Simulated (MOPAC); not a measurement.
**C2H5NSn (SMILES [CH3][SnH2][C]#N) at PM6-D3**

Aim: the adiabatic ionisation energy of C2H5NSn at PM6-D3, from 2 runs. 

The calculation is run with MOPAC 23.2.5.

6 further runs of the same task are left out: 6 set aside as unsound or not needed.

**1. The system as given**

The species is C2H5NSn (9 atoms), meant as a singlet with charge 0. SMILES: `[CH3][SnH2][C]#N`. All atoms were displaced at random from a relaxed shape. The run starts from this shape.

Bond lengths: C1–Sn2 2.136 Å, Sn2–C3 2.098 Å, C3–N4 1.170 Å, C1–H5 1.074 Å, C1–H6 1.120 Å, C1–H7 1.128 Å, Sn2–H8 1.703 Å, Sn2–H9 1.692 Å. Some angles: C1–Sn2–C3 107.1°, Sn2–C3–N4 176.3°, C1–Sn2–H8 112.8°, C1–Sn2–H9 113.1°, C3–Sn2–H8 105.7°, C3–Sn2–H9 105.7°, Sn2–C1–H5 110.3°, Sn2–C1–H6 109.0°, Sn2–C1–H7 107.9°, H8–Sn2–H9 111.7°.

**2. A structure relaxation at PM6-D3**

The input, run.mop:

```
PM6-D3 DISP CYCLES=300 GRADIENTS CHARGE=0 PRECISE GNORM=0.05 AUX(PRECISION=6) THREADS=1
C2H5NSn

C -0.765616 1 0.982807 1 -0.715473 1
Sn -0.198220 1 -0.637121 1 0.555340 1
C 1.890413 1 -0.807161 1 0.444208 1
N 3.051638 1 -0.867502 1 0.315512 1
H -1.832151 1 1.110105 1 -0.704128 1
H -0.256743 1 1.916774 1 -0.365207 1
H -0.402692 1 0.749874 1 -1.758001 1
H -0.811592 1 -2.134867 1 0.026774 1
H -0.549670 1 -0.357084 1 2.186777 1
```

The run is started by

```sh
$ mopac run.mop
```

run.out:

```text
MOPAC v23.2.5
PM6-D3 CALCULATION RESULTS

 *  PM6-D3     - CORRECT DISPERSION USING D3 METHOD
 *
 *
 *
 *                 CHARGE ON SYSTEM = 0
 *
 *
 *
 *  PRECISE    - TIGHTER CRITERIA TO BE USED
 *  THREADS=1  - MULTI-THREADING NOT USED
 *  CYCLES=    - DO A MAXIMUM OF 300 STEPS
 *  GNORM      - EXIT WHEN GRADIENT NORM DROPS BELOW 0.050
 *  AUX        - OUTPUT AUXILIARY INFORMATION
 *  GRADIENTS  - ALL GRADIENTS TO BE PRINTED
 *  DISP       - PRINT DISPERSION AND HYDROGEN BOND ENERGIES
PM6-D3 DISP CYCLES=300 GRADIENTS CHARGE=0 PRECISE GNORM=0.05 AUX(PRECISION=6) THREADS=1
 C2H5NSn

   ATOM   CHEMICAL          X               Y               Z
  NUMBER   SYMBOL      (ANGSTROMS)     (ANGSTROMS)     (ANGSTROMS)

     1       C         -0.76561600  *   0.98280700  *  -0.71547300  *
     2      Sn         -0.19822000  *  -0.63712100  *   0.55534000  *
     3       C          1.89041300  *  -0.80716100  *   0.44420800  *
     4       N          3.05163800  *  -0.86750200  *   0.31551200  *
     5       H         -1.83215100  *   1.11010500  *  -0.70412800  *
     6       H         -0.25674300  *   1.91677400  *  -0.36520700  *
     7       H         -0.40269200  *   0.74987400  *  -1.75800100  *
     8       H         -0.81159200  *  -2.13486700  *   0.02677400  *
     9       H         -0.54967000  *  -0.35708400  *   2.18677700  *

          CARTESIAN COORDINATES

    NO.       ATOM           X           Y           Z

     1         C         -0.7656      0.9828     -0.7155
     2        Sn         -0.1982     -0.6371      0.5553
     3         C          1.8904     -0.8072      0.4442
     4         N          3.0516     -0.8675      0.3155
     5         H         -1.8322      1.1101     -0.7041
     6         H         -0.2567      1.9168     -0.3652
     7         H         -0.4027      0.7499     -1.7580
     8         H         -0.8116     -2.1349      0.0268
     9         H         -0.5497     -0.3571      2.1868

           Empirical Formula: C2 H5 N Sn  =     9 atoms

      MOLECULAR POINT GROUP   :   Cs

      RHF CALCULATION, NO. OF DOUBLY OCCUPIED LEVELS = 11

          Geometry optimization using EF

          DIAGONAL MATRIX USED AS START HESSIAN

 CYCLE:     1 TIME:   0.004 TIME LEFT:  2.00D  GRAD.:    90.328 HEAT:  59.11945
 CYCLE:     2 TIME:   0.004 TIME LEFT:  2.00D  GRAD.:   132.601 HEAT:  58.98421
 CYCLE:     3 TIME:   0.000 TIME LEFT:  2.00D  GRAD.:    31.202 HEAT:  57.55552
 CYCLE:     4 TIME:   0.004 TIME LEFT:  2.00D  GRAD.:    22.253 HEAT:  57.22174
 CYCLE:     5 TIME:   0.000 TIME LEFT:  2.00D  GRAD.:    16.234 HEAT:  57.05954
 CYCLE:     6 TIME:   0.000 TIME LEFT:  2.00D  GRAD.:    12.673 HEAT:  56.96044
 CYCLE:     7 TIME:   0.000 TIME LEFT:  2.00D  GRAD.:     4.070 HEAT:  56.91867
 CYCLE:     8 TIME:   0.000 TIME LEFT:  2.00D  GRAD.:     9.555 HEAT:  56.90292
 CYCLE:     9 TIME:   0.004 TIME LEFT:  2.00D  GRAD.:     3.435 HEAT:  56.87904
 CYCLE:    10 TIME:   0.000 TIME LEFT:  2.00D  GRAD.:     1.941 HEAT:  56.86862
 CYCLE:    11 TIME:   0.000 TIME LEFT:  2.00D  GRAD.:     1.999 HEAT:  56.86014
 CYCLE:    12 TIME:   0.000 TIME LEFT:  2.00D  GRAD.:     1.310 HEAT:  56.85720
 CYCLE:    13 TIME:   0.004 TIME LEFT:  2.00D  GRAD.:     1.060 HEAT:  56.85425
 CYCLE:    14 TIME:   0.000 TIME LEFT:  2.00D  GRAD.:     1.322 HEAT:  56.85116
 CYCLE:    15 TIME:   0.000 TIME LEFT:  2.00D  GRAD.:     1.143 HEAT:  56.84873
 CYCLE:    16 TIME:   0.000 TIME LEFT:  2.00D  GRAD.:     0.634 HEAT:  56.84689
 CYCLE:    17 TIME:   0.004 TIME LEFT:  2.00D  GRAD.:     0.469 HEAT:  56.84629
 CYCLE:    18 TIME:   0.000 TIME LEFT:  2.00D  GRAD.:     0.398 HEAT:  56.84575
 CYCLE:    19 TIME:   0.000 TIME LEFT:  2.00D  GRAD.:     0.406 HEAT:  56.84556
 CYCLE:    20 TIME:   0.000 TIME LEFT:  2.00D  GRAD.:     0.696 HEAT:  56.84477
 CYCLE:    21 TIME:   0.004 TIME LEFT:  2.00D  GRAD.:     0.616 HEAT:  56.84419
 CYCLE:    22 TIME:   0.000 TIME LEFT:  2.00D  GRAD.:     0.413 HEAT:  56.84300
 CYCLE:    23 TIME:   0.000 TIME LEFT:  2.00D  GRAD.:     0.249 HEAT:  56.84266
 CYCLE:    24 TIME:   0.000 TIME LEFT:  2.00D  GRAD.:     0.230 HEAT:  56.84258
 CYCLE:    25 TIME:   0.000 TIME LEFT:  2.00D  GRAD.:     0.325 HEAT:  56.84236
 CYCLE:    26 TIME:   0.004 TIME LEFT:  2.00D  GRAD.:     0.268 HEAT:  56.84225
 CYCLE:    27 TIME:   0.000 TIME LEFT:  2.00D  GRAD.:     0.280 HEAT:  56.84205
 CYCLE:    28 TIME:   0.000 TIME LEFT:  2.00D  GRAD.:     0.183 HEAT:  56.84195
 CYCLE:    29 TIME:   0.000 TIME LEFT:  2.00D  GRAD.:     0.134 HEAT:  56.84188
 CYCLE:    30 TIME:   0.004 TIME LEFT:  2.00D  GRAD.:     0.115 HEAT:  56.84184
 CYCLE:    31 TIME:   0.000 TIME LEFT:  2.00D  GRAD.:     0.132 HEAT:  56.84180
 CYCLE:    32 TIME:   0.000 TIME LEFT:  2.00D  GRAD.:     0.077 HEAT:  56.84177
 CYCLE:    33 TIME:   0.000 TIME LEFT:  2.00D  GRAD.:     0.069 HEAT:  56.84177
 CYCLE:    34 TIME:   0.004 TIME LEFT:  2.00D  GRAD.:     0.278 HEAT:  56.84185
 CYCLE:    35 TIME:   0.000 TIME LEFT:  2.00D  GRAD.:     0.085 HEAT:  56.84173
 CYCLE:    36 TIME:   0.000 TIME LEFT:  2.00D  GRAD.:     0.069 HEAT:  56.84172
 CYCLE:    37 TIME:   0.000 TIME LEFT:  2.00D  GRAD.:     0.057 HEAT:  56.84170
 CYCLE:    38 TIME:   0.000 TIME LEFT:  2.00D  GRAD.:     0.027 HEAT:  56.84170

     GRADIENT =  0.02680 IS LESS THAN CUTOFF =  0.05000

 -------------------------------------------------------------------------------
 PM6-D3 DISP CYCLES=300 GRADIENTS CHARGE=0 PRECISE GNORM=0.05 AUX(PRECISION=6) THREADS=1
 C2H5NSn

     GEOMETRY OPTIMISED USING EIGENVECTOR FOLLOWING (EF).
     SCF FIELD WAS ACHIEVED

                              PM6-D3 CALCULATION

          FINAL HEAT OF FORMATION =         56.84170 KCAL/MOL =     237.82566 KJ/MOL

          TOTAL ENERGY            =     -13019.30673 KCAL/MOL = ELECTRONIC ENERGY + CORE-CORE REPULSION
          ENERGY OF ATOMS         =      13077.12027 KCAL/MOL
                              SUM =         57.81354 KCAL/MOL
          DISPERSION ENERGY       =         -0.97184 KCAL/MOL
                              SUM =         56.84170 KCAL/MOL = FINAL HEAT OF FORMATION

          TOTAL ENERGY            =       -564.57057 EV
          ELECTRONIC ENERGY       =      -1646.40945 EV
          CORE-CORE REPULSION     =       1081.83888 EV
          COSMO AREA              =        128.05 SQUARE ANGSTROMS
          COSMO VOLUME            =        117.62 CUBIC ANGSTROMS

          GRADIENT NORM           =          0.02680          =       0.00893 PER ATOM
          IONIZATION POTENTIAL    =         11.112332 EV
          HOMO LUMO ENERGIES (EV) =        -11.112  0.947
          NO. OF FILLED LEVELS    =         11
          MOLECULAR WEIGHT        =        161.7582         POINT GROUP:  Cs

          MOLECULAR DIMENSIONS (Angstroms)

            Atom       Atom       Distance
            H     5    N     4     5.32870
            H     7    H     9     3.92996
            H     6    H     8     3.75042

          SCF CALCULATIONS        =         42

          WALL-CLOCK TIME         =      0.047 SECONDS
          COMPUTATION TIME        =      0.045 SECONDS

       FINAL  POINT  AND  DERIVATIVES

   PARAMETER     ATOM    TYPE            VALUE        GRADIENT
      1          1  C    CARTESIAN X    -0.725290     -0.004279  KCAL/ANGSTROM
      2          1  C    CARTESIAN Y     0.979237     -0.000767  KCAL/ANGSTROM
      3          1  C    CARTESIAN Z    -0.719673     -0.002079  KCAL/ANGSTROM
      4          2 Sn    CARTESIAN X    -0.214765     -0.004192  KCAL/ANGSTROM
      5          2 Sn    CARTESIAN Y    -0.661356      0.002583  KCAL/ANGSTROM
      6          2 Sn    CARTESIAN Z     0.575414      0.002255  KCAL/ANGSTROM
      7          3  C    CARTESIAN X     1.890552      0.006351  KCAL/ANGSTROM
      8          3  C    CARTESIAN Y    -0.783968      0.011870  KCAL/ANGSTROM
      9          3  C    CARTESIAN Z     0.408069      0.001958  KCAL/ANGSTROM
     10          4  N    CARTESIAN X     3.036385     -0.003950  KCAL/ANGSTROM
     11          4  N    CARTESIAN Y    -0.846214     -0.007447  KCAL/ANGSTROM
     12          4  N    CARTESIAN Z     0.313236     -0.004704  KCAL/ANGSTROM
     13          5  H    CARTESIAN X    -1.798212     -0.001325  KCAL/ANGSTROM
     14          5  H    CARTESIAN Y     1.136016     -0.012550  KCAL/ANGSTROM
     15          5  H    CARTESIAN Z    -0.731996      0.000616  KCAL/ANGSTROM
     16          6  H    CARTESIAN X    -0.242539      0.009621  KCAL/ANGSTROM
     17          6  H    CARTESIAN Y     1.891255     -0.005091  KCAL/ANGSTROM
     18          6  H    CARTESIAN Z    -0.380996      0.000305  KCAL/ANGSTROM
     19          7  H    CARTESIAN X    -0.390044     -0.000259  KCAL/ANGSTROM
     20          7  H    CARTESIAN Y     0.777835      0.009224  KCAL/ANGSTROM
     21          7  H    CARTESIAN Z    -1.732930     -0.001181  KCAL/ANGSTROM
     22          8  H    CARTESIAN X    -0.804501     -0.002066  KCAL/ANGSTROM
     23          8  H    CARTESIAN Y    -2.122305      0.002944  KCAL/ANGSTROM
     24          8  H    CARTESIAN Z    -0.028893     -0.000150  KCAL/ANGSTROM
     25          9  H    CARTESIAN X    -0.520835      0.000098  KCAL/ANGSTROM
     26          9  H    CARTESIAN Y    -0.282111     -0.000766  KCAL/ANGSTROM
     27          9  H    CARTESIAN Z     2.190922      0.002979  KCAL/ANGSTROM

   ATOM   CHEMICAL          X               Y               Z
  NUMBER   SYMBOL      (ANGSTROMS)     (ANGSTROMS)     (ANGSTROMS)

     1       C         -0.72529037  *   0.97923733  *  -0.71967250  *
     2      Sn         -0.21476504  *  -0.66135563  *   0.57541450  *
     3       C          1.89055172  *  -0.78396827  *   0.40806916  *
     4       N          3.03638504  *  -0.84621387  *   0.31323622  *
     5       H         -1.79821168  *   1.13601570  *  -0.73199611  *
     6       H         -0.24253912  *   1.89125508  *  -0.38099585  *
     7       H         -0.39004446  *   0.77783479  *  -1.73293038  *
     8       H         -0.80450148  *  -2.12230452  *  -0.02889275  *
     9       H         -0.52083454  *  -0.28211124  *   2.19092239  *

                             CARTESIAN COORDINATES

   1    C       -0.725290371     0.979237333    -0.719672505
   2   Sn       -0.214765041    -0.661355630     0.575414496
   3    C        1.890551724    -0.783968273     0.408069156
   4    N        3.036385036    -0.846213868     0.313236222
   5    H       -1.798211675     1.136015700    -0.731996113
   6    H       -0.242539121     1.891255075    -0.380995852
   7    H       -0.390044461     0.777834789    -1.732930381
   8    H       -0.804501482    -2.122304518    -0.028892749
   9    H       -0.520834535    -0.282111244     2.190922388

           Empirical Formula: C2 H5 N Sn  =     9 atoms

      MOLECULAR POINT GROUP   :   Cs

                  EIGENVALUES
 -30.52806 -24.33690 -18.65299 -15.24787 -14.12188 -13.83421 -13.23868 -13.20675
 -11.78640 -11.30211 -11.11233   0.94704   1.79196   1.92733   2.15246   3.14353
   3.90053   5.84012   5.87668   6.61605   7.00019

              NET ATOMIC CHARGES AND DIPOLE CONTRIBUTIONS

  ATOM NO.   TYPE          CHARGE      No. of ELECS.   s-Pop       p-Pop
    1          C          -0.757557        4.7576     1.10753     3.65003
    2         Sn           0.769226        3.2308     1.23357     1.99721
    3          C          -0.229229        4.2292     1.28159     2.94764
    4          N          -0.212606        5.2126     1.79901     3.41359
    5          H           0.168806        0.8312     0.83119
    6          H           0.175191        0.8248     0.82481
    7          H           0.175355        0.8246     0.82464
    8          H          -0.044598        1.0446     1.04460
    9          H          -0.044589        1.0446     1.04459
 DIPOLE           X         Y         Z       TOTAL
 POINT-CHG.    -5.043    -0.597     1.139     5.205
 HYBRID         0.386     0.476    -0.444     0.757
 SUM           -4.657    -0.121     0.695     4.710

          ATOMIC ORBITAL ELECTRON POPULATIONS

     Atom    s        px        py        pz
    1  C   1.10753   1.19752   1.22946   1.22305
    2 Sn   1.23357   0.52823   0.71921   0.74977
    3  C   1.28159   1.10214   0.92217   0.92334
    4  N   1.79901   1.25508   1.07891   1.07960
    5  H   0.83119
    6  H   0.82481
    7  H   0.82464
    8  H   1.04460
    9  H   1.04459

 *                    *
 * JOB ENDED NORMALLY *
 *                    *

 TOTAL JOB TIME:             0.05 SECONDS

 == MOPAC DONE ==
```

It took 0.08 s on 1 thread of Intel Xeon 6975P-C (Granite Rapids), shared host.

The path in brief:

| step | energy from the first frame kept (eV) | largest force (eV/Å) |
| --- | --- | --- |
| 0 | 0.0000 | 2.4128 |
| 2 | -0.0678 | 0.8478 |
| 4 | -0.0893 | 0.3631 |
| 6 | -0.0954 | 0.1141 |
| 8 | -0.0972 | 0.0939 |
| 10 | -0.0980 | 0.0482 |
| 12 | -0.0982 | 0.0244 |
| 14 | -0.0985 | 0.0281 |
| 16 | -0.0986 | 0.0104 |
| 18 | -0.0986 | 0.0081 |
| 20 | -0.0987 | 0.0145 |
| 22 | -0.0987 | 0.0068 |
| 24 | -0.0987 | 0.0083 |
| 26 | -0.0988 | 0.0052 |
| 28 | -0.0988 | 0.0025 |
| 30 | -0.0988 | 0.0034 |
| 32 | -0.0988 | 0.0019 |
| 34 | -0.0988 | 0.0022 |
| 36 | -0.0988 | 0.0017 |
| 37 | -0.0988 | 0.0006 |

After the run. Bond lengths: C1–Sn2 2.152 Å, Sn2–C3 2.116 Å, C3–N4 1.151 Å, C1–H5 1.084 Å, C1–H6 1.086 Å, C1–H7 1.086 Å, Sn2–H8 1.687 Å, Sn2–H9 1.687 Å. Some angles: C1–Sn2–C3 103.5°, Sn2–C3–N4 179.7°, C1–Sn2–H8 111.2°, C1–Sn2–H9 111.2°, C3–Sn2–H8 105.6°, C3–Sn2–H9 105.6°, Sn2–C1–H5 110.6°, Sn2–C1–H6 110.3°, Sn2–C1–H7 110.3°, H8–Sn2–H9 118.3°.

**3. The doublet cation: a structure relaxation at PM6-D3**

The input, mol.mop:

```
PM6-D3 DOUBLET CYCLES=300 GNORM=0.05 DISP CHARGE=1 UHF AUX(PRECISION=6) T=10M THREADS=1
C2H5NSn charge 1

C -0.725290 1 0.979237 1 -0.719673 1
Sn -0.214765 1 -0.661356 1 0.575414 1
C 1.890552 1 -0.783968 1 0.408069 1
N 3.036385 1 -0.846214 1 0.313236 1
H -1.798212 1 1.136016 1 -0.731996 1
H -0.242539 1 1.891255 1 -0.380996 1
H -0.390044 1 0.777835 1 -1.732930 1
H -0.804501 1 -2.122305 1 -0.028893 1
H -0.520835 1 -0.282111 1 2.190922 1
```

The run is started by

```sh
$ mopac mol.mop
```

mol.out, cut to the lines that bear on the results:

```text
MOPAC v23.2.5
PM6-D3 CALCULATION RESULTS
[...]
 *  GNORM      - EXIT WHEN GRADIENT NORM DROPS BELOW 0.050
[...]
           Empirical Formula: C2 H5 N Sn  =     9 atoms
      MOLECULAR POINT GROUP   :   Cs
[...]
 CYCLE:     1 TIME:   0.008 TIME LEFT: 10.00M  GRAD.:   144.826 HEAT:  320.2691
[...]
 CYCLE:    63 TIME:   0.004 TIME LEFT: 10.00M  GRAD.:     0.050 HEAT:  283.5450
[...]
     SCF FIELD WAS ACHIEVED
[...]
                              SUM =        283.54498 KCAL/MOL = FINAL HEAT OF FORMATION
          TOTAL ENERGY            =       -554.73592 EV
          ELECTRONIC ENERGY       =      -1627.60000 EV
          CORE-CORE REPULSION     =       1072.86408 EV
          COSMO AREA              =        130.92 SQUARE ANGSTROMS
          COSMO VOLUME            =        120.64 CUBIC ANGSTROMS
          GRADIENT NORM           =          0.04950          =       0.01650 PER ATOM
          IONIZATION POTENTIAL    =         16.150164 EV
          ALPHA SOMO LUMO (EV)    =        -16.158 -5.458
          BETA  SOMO LUMO (EV)    =        -16.150 -6.475
          NO. OF ALPHA ELECTRONS  =         11
          NO. OF BETA  ELECTRONS  =         10
          MOLECULAR WEIGHT        =        161.7582         POINT GROUP:  C1
[...]
              NET ATOMIC CHARGES AND DIPOLE CONTRIBUTIONS
  ATOM NO.   TYPE          CHARGE      No. of ELECS.   s-Pop       p-Pop
    1          C          -0.858985        4.8590     1.11757     3.74142
    2         Sn           1.485107        2.5149     1.16263     1.35226
    3          C          -0.408834        4.4088     1.25052     3.15831
    4          N           0.045814        4.9542     1.79028     3.16390
    5          H           0.225929        0.7741     0.77407
    6          H           0.230039        0.7700     0.76996
    7          H           0.232985        0.7670     0.76702
    8          H          -0.017977        1.0180     1.01798
    9          H           0.065922        0.9341     0.93408
 DIPOLE           X         Y         Z       TOTAL
 POINT-CHG.    -4.721    -0.400     0.365     4.752
 HYBRID         0.219     0.587    -0.233     0.668
 SUM           -4.503     0.187     0.132     4.508
[...]
                    (S**2)  =    0.750736
[...]
 * JOB ENDED NORMALLY *
[...]
```

It took 0.12 s on 1 thread of Intel Xeon 6975P-C (Granite Rapids), shared host.

The path in brief:

| step | energy from the first frame kept (eV) | largest force (eV/Å) |
| --- | --- | --- |
| 0 | 0.0000 | 4.9727 |
| 3 | -0.7992 | 6.9698 |
| 6 | -1.3768 | 1.0351 |
| 9 | -1.5070 | 0.9180 |
| 12 | -1.5498 | 0.2673 |
| 15 | -1.5616 | 0.0980 |
| 18 | -1.5663 | 0.1672 |
| 21 | -1.5698 | 0.0777 |
| 24 | -1.5713 | 0.0512 |
| 27 | -1.5735 | 0.0738 |
| 30 | -1.5785 | 0.1966 |
| 33 | -1.5822 | 0.1809 |
| 36 | -1.5833 | 0.0728 |
| 39 | -1.5854 | 0.1601 |
| 42 | -1.5903 | 0.0874 |
| 45 | -1.5911 | 0.0108 |
| 48 | -1.5911 | 0.0075 |
| 51 | -1.5912 | 0.0150 |
| 54 | -1.5919 | 0.0299 |
| 57 | -1.5924 | 0.0106 |
| 60 | -1.5925 | 0.0053 |
| 62 | -1.5925 | 0.0016 |

After the run. Bond lengths: C1–Sn2 2.069 Å, Sn2–C3 2.050 Å, C3–N4 1.150 Å, C1–H5 1.098 Å, C1–H6 1.100 Å, C1–H7 1.102 Å, Sn2–H8 1.673 Å. Angles: C1–Sn2–C3 113.5°, Sn2–C3–N4 179.7°, C1–Sn2–H8 127.9°, C3–Sn2–H8 118.5°, Sn2–C1–H5 114.2°, Sn2–C1–H6 113.7°, Sn2–C1–H7 112.6°, H5–C1–H6 106.0°, H5–C1–H7 105.3°, H6–C1–H7 104.1°.

**4. Summary of results**

Level: PM6-D3.

| quantity | value |
| --- | --- |
| run 1, PM6-D3: total energy at the end | -20.74759 Eh |
| run 1, PM6-D3: dipole moment | 4.71 D |
| run 1, PM6-D3: HOMO energy | -11.11 eV |
| run 1, PM6-D3: LUMO energy | 0.95 eV |
| run 1, PM6-D3: HOMO–LUMO gap | 12.06 eV |
| run 1, PM6-D3: dispersion energy | -4.07 kJ/mol |
| run 1, PM6-D3: heat of formation | 56.8 kcal/mol |
| doublet cation: total energy at the end | -20.38617 Eh |
| doublet cation: HOMO energy (over α and β) | -16.15 eV |
| doublet cation: LUMO energy (over α and β) | -6.47 eV |
| doublet cation: dispersion energy | -4.44 kJ/mol |
| doublet cation: heat of formation | 283.5 kcal/mol |
| doublet cation: ⟨S²⟩ | 0.751 |
| adiabatic ionisation energy (to the doublet cation, no zero-point term) | 9.831 eV |

What this shows: The adiabatic ionisation energy (to the doublet cation, no zero-point term) is 9.83 eV (949 kJ/mol). The second species lost a bond as it relaxed, so this leads to another structure. The optimisation (run 1, PM6-D3) took 37 steps and changed the energy by -0.099 eV. The optimisation (doublet cation) took 62 steps and changed the energy by -1.593 eV.
